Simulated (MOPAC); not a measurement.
**C3H8O2Si (SMILES C=CO[SiH](C)O) at PM6**

We compute energy and forces of C3H8O2Si. 

The calculation is run with MOPAC 23.2.5.

3 further runs of the same task are left out: 3 set aside as unsound or not needed.

### Step 1. The structure to begin with

C3H8O2Si has 14 atoms, charge 0, and is taken as a singlet. SMILES: `C=CO[SiH](C)O`. The shape comes from a force field and isn't a relaxed structure. This is one conformer, not always the lowest.

Bond lengths: C1–C2 1.364 Å, C2–O3 1.386 Å, O3–Si4 1.693 Å, Si4–C5 1.860 Å, Si4–O6 1.715 Å, C1–H7 1.095 Å, C1–H8 1.021 Å, C2–H9 1.130 Å, Si4–H10 1.427 Å, C5–H11 1.117 Å, C5–H12 1.080 Å, C5–H13 1.140 Å, O6–H14 0.991 Å. Some angles: C1–C2–O3 122.6°, C2–O3–Si4 118.9°, O3–Si4–C5 109.9°, O3–Si4–O6 105.1°, C5–Si4–O6 109.5°, C1–C2–H9 120.9°, O3–C2–H9 116.5°, C2–C1–H7 116.5°, C2–C1–H8 121.7°, O3–Si4–H10 112.5°.

### Step 2. Energy and forces at PM6

The input, calc.mop:

```
PM6 1SCF BONDS GRADIENTS DISP AUX(PRECISION=6) THREADS=1
C3H8O2Si, PM6

C      0.198500 1    -2.982200 1    -0.197800 1
C      0.271400 1    -1.729300 1     0.336300 1
O     -0.011000 1    -0.587100 1    -0.396600 1
Si     0.253800 1     0.926800 1     0.314300 1
C     -0.048100 1     2.272900 1    -0.932800 1
O     -0.908000 1     1.039600 1     1.570500 1
H     -0.128900 1    -3.050800 1    -1.240100 1
H      0.392100 1    -3.815700 1     0.360000 1
H      0.585000 1    -1.573300 1     1.410600 1
H      1.539400 1     1.025800 1     0.924600 1
H      0.057000 1     3.260700 1    -0.422200 1
H      0.703500 1     2.215100 1    -1.706200 1
H     -1.096300 1     2.267600 1    -1.379700 1
H     -1.821200 1     0.700600 1     1.387900 1
```

Run with:

```sh
$ mopac calc.mop
```

calc.out:

```text
MOPAC v23.2.5
PM6 CALCULATION RESULTS
[...]
           Empirical Formula: C3 H8 O2 Si  =    14 atoms
      MOLECULAR POINT GROUP   :   C1
[...]
     SCF FIELD WAS ACHIEVED
[...]
                              SUM =       -126.65041 KCAL/MOL = FINAL HEAT OF FORMATION
          TOTAL ENERGY            =      -1133.92720 EV
          ELECTRONIC ENERGY       =      -3981.12390 EV
          CORE-CORE REPULSION     =       2847.19670 EV
          COSMO AREA              =        147.43 SQUARE ANGSTROMS
          COSMO VOLUME            =        137.27 CUBIC ANGSTROMS
          GRADIENT NORM           =        127.41570          =       34.05328 PER ATOM
          IONIZATION POTENTIAL    =          9.800102 EV
          HOMO LUMO ENERGIES (EV) =         -9.800  0.568
          NO. OF FILLED LEVELS    =         18
          MOLECULAR WEIGHT        =        104.1805         POINT GROUP:  C1
[...]
                             CARTESIAN COORDINATES
   1    C        0.198500000    -2.982200000    -0.197800000
   2    C        0.271400000    -1.729300000     0.336300000
   3    O       -0.011000000    -0.587100000    -0.396600000
   4   Si        0.253800000     0.926800000     0.314300000
   5    C       -0.048100000     2.272900000    -0.932800000
   6    O       -0.908000000     1.039600000     1.570500000
   7    H       -0.128900000    -3.050800000    -1.240100000
   8    H        0.392100000    -3.815700000     0.360000000
   9    H        0.585000000    -1.573300000     1.410600000
  10    H        1.539400000     1.025800000     0.924600000
  11    H        0.057000000     3.260700000    -0.422200000
  12    H        0.703500000     2.215100000    -1.706200000
  13    H       -1.096300000     2.267600000    -1.379700000
[...]
              NET ATOMIC CHARGES AND DIPOLE CONTRIBUTIONS
  ATOM NO.   TYPE          CHARGE      No. of ELECS.   s-Pop       p-Pop       d-Pop
    1          C          -0.461717        4.4617     1.12117     3.34054
    2          C           0.199201        3.8008     1.10976     2.69104
    3          O          -0.468183        6.4682     1.72275     4.74543
    4         Si           0.537074        3.4629     1.05877     1.33946     1.06469
    5          C          -0.676285        4.6763     1.08177     3.59451
    6          O          -0.576597        6.5766     1.70748     4.86912
    7          H           0.182297        0.8177     0.81770
    8          H           0.167668        0.8323     0.83233
    9          H           0.138981        0.8610     0.86102
   10          H           0.044012        0.9560     0.95599
   11          H           0.188088        0.8119     0.81191
   12          H           0.183538        0.8165     0.81646
[...]
 DIPOLE           X         Y         Z       TOTAL
 POINT-CHG.     0.670    -0.042     0.729     0.991
 HYBRID        -1.125     0.201    -0.721     1.351
 SUM           -0.455     0.159     0.008     0.482
[...]
 * JOB ENDED NORMALLY *
[...]
```

Wall time 0.04 s (1 thread of Arm Neoverse N1, shared host).

### Step 3. Summary of results

At PM6:

```
                                 quantity            value
                             total energy     -41.67106 Eh
                            dipole moment           0.48 D
                              HOMO energy         -9.80 eV
                              LUMO energy          0.57 eV
                            HOMO–LUMO gap         10.37 eV
heat of formation at this unrelaxed shape  -126.7 kcal/mol
                 largest force on an atom       3.726 eV/Å
```

**Reading.** The largest force is 3.73 eV/Å: the shape isn't a stationary point for this species at this level.
